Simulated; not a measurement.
# Be3Ru: the cost of one run

Program: an electronic-structure code. Level of theory: DFT PBE, scalar-relativistic, plane waves, PAW. These are calculated values, not measurements.

## 1. Starting point

The structure is hexagonal, space group P6/mmm (No. 191). Conventional cell: a = 3.478 Å, b = 3.478 Å, c = 3.671 Å, α = 90.00°, β = 90.00°, γ = 120.00°. Around Be (site symmetry 6/mmm) lie 2 Ru at 1.84 Å. Around Be (site symmetry -6m2) lie 3 Be at 2.01 Å and 3 Ru at 2.01 Å. Ru (site symmetry 6/mmm) has 8 Be at 1.84 to 2.01 Å as nearest neighbours.

Structure file:

```
CELL_PARAMETERS angstrom
3.47815 0.00000 0.00000
-1.73908 3.01217 0.00000
0.00000 0.00000 3.67083
ATOMIC_POSITIONS crystal
Be 0.00000 0.00000 0.50000
Be 0.33333 0.66667 0.00000
Be 0.66667 0.33333 0.00000
Ru 0.00000 0.00000 0.00000
```

This is candidate A: Li3N type (P6/mmm, No. 191).

(A quick probe on a coarse mesh, which set the mesh and smearing, is not shown.)

## 3. Coarse relaxation (candidate A)

input.yaml reads:

```yaml
crystal:
  lattice:
    - [3.4781529287, 0.0, 0.0]
    - [-1.7390764644, 3.0121687946, 0.0]
    - [0.0, 0.0, 3.6708294846]
  atoms:
    - { symbol: Be, position: [0.0, 0.0, 0.5] }
    - { symbol: Be, position: [0.3333333333, 0.6666666667, 0.0] }
    - { symbol: Be, position: [0.6666666667, 0.3333333333, 0.0] }
    - { symbol: Ru, position: [0.0, 0.0, 0.0] }
basis:
  ecutwfc: 420
kpoints:
  mp_grid: { grid: [6, 6, 6] }
hamiltonian:
  xc: pbe
scf:
  occupations: { method: gaussian, width: 0.1 }
  lower_state_search: "off"
output:
  forces: true
  stress: true
  eigenvalues: true
relax:
  adjacent_minimum: "off"
  f_tol: 0.04
  max_steps: 70
  cell: { stress_tol: 0.4 }
```

Command:

```bash
dft run input.yaml --threads 1 --pin off --max-ram 2560MiB --backend cpu --events-out ev --progress --plain --runs-dir out
```

What time and memory should one allow on 1 thread of Intel Xeon at 2.60GHz (Ice Lake), shared host?

About 10 s, with a peak of 0.39 GiB.
